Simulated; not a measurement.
# A bilayer of two SnSO sheets of the 1H type, the upper one turned upside down (mirrored in its plane): two sheets slid over each other

Computed with an electronic-structure code (DFT PBE+D3(BJ), scalar-relativistic, plane waves, PAW, unless a step's input says otherwise).

### 1 The system as given

It takes space group P3m1 (No. 156, trigonal). The conventional cell has a = 3.339 Å, b = 3.339 Å, c = 32.000 Å, α = 90.00°, β = 90.00°, γ = 120.00°. Sn (site symmetry 3m) is surrounded by 3 O at 2.22 Å and 3 S at 2.58 Å. O (site symmetry 3m) has 3 Sn at 2.22 Å as nearest neighbours. S (site symmetry 3m) has 3 Sn at 2.58 Å as nearest neighbours.

Structure file:

```
CELL_PARAMETERS angstrom
3.33888 0.00000 0.00000
-1.66944 2.89156 0.00000
0.00000 0.00000 32.00000
ATOMIC_POSITIONS crystal
Sn 0.00000 0.00000 0.50631
O 0.33333 0.66667 0.54088
S 0.33333 0.66667 0.45281
```

This sheet was relaxed beforehand with the same method; its gap on the mesh is none (metal).

### 5 Setting up the map

Atoms count from 1 in the order of the input.

The upper layer of a bilayer is slid over the lower one; relaxed at each slide: the heights of all atoms; the origin of the map has O5 above O2.

The axes are (1) slide of the upper layer along the first cell vector, from O5 above O2: 6 values from 0.000 to 0.833, periodic; (2) slide of the upper layer along the second cell vector, from O5 above O2: 6 values from 0.000 to 0.833, periodic.

Relaxed at each point: the heights of all atoms. Points are written as (first, second).

The two vectors of the plane (Å): (3.339, 0.000, 0.000); (-1.669, 2.892, 0.000).

(The set-up runs are not shown.)

### 6 Point (0/6, 0/6) of the map's two axes

input.yaml

```yaml
crystal:
  lattice:
    - [3.3388815527, 0.0, 0.0]
    - [-1.6694407764, 2.8915562449, 0.0]
    - [0.0, 0.0, 23.1360475477]
  atoms:
    - { symbol: Sn, position: [0.0, 0.0, 0.2684910761] }
    - { symbol: O, position: [0.3333333333, 0.6666666667, 0.3163039736] }
    - { symbol: S, position: [0.3333333333, 0.6666666667, 0.194501675] }
    - { symbol: Sn, position: [0.0, 0.0, 0.4851401356] }
    - { symbol: O, position: [0.3333333333, 0.6666666667, 0.4373272381] }
    - { symbol: S, position: [0.3333333333, 0.6666666667, 0.5591295368] }
basis:
  ecutwfc: 420
kpoints:
  mp_grid: { grid: [12, 12, 1] }
hamiltonian:
  xc: pbe
  dispersion: d3bj
scf:
  occupations: { method: gaussian, width: 0.1 }
output:
  forces: true
  eigenvalues: true
relax:
  adjacent_minimum: "off"
  f_tol: 0.003
  max_steps: 20
  constraints: [{ site: 2 }, { sites: [0, 1, 3, 4, 5], fix: xy }]
efield:
  axis: 3
  dipole_correction: true
  ramp_width: 0.04
```

The run is started by

```bash
> dft run input.yaml --threads 1 --pin off --max-ram 3072MiB --backend cpu --events-out ev --progress --plain --runs-dir out
```

Q: Estimate wall time and peak memory on 1 thread of Arm Neoverse V2, shared host.

About 68 s, with a peak of 0.45 GiB.
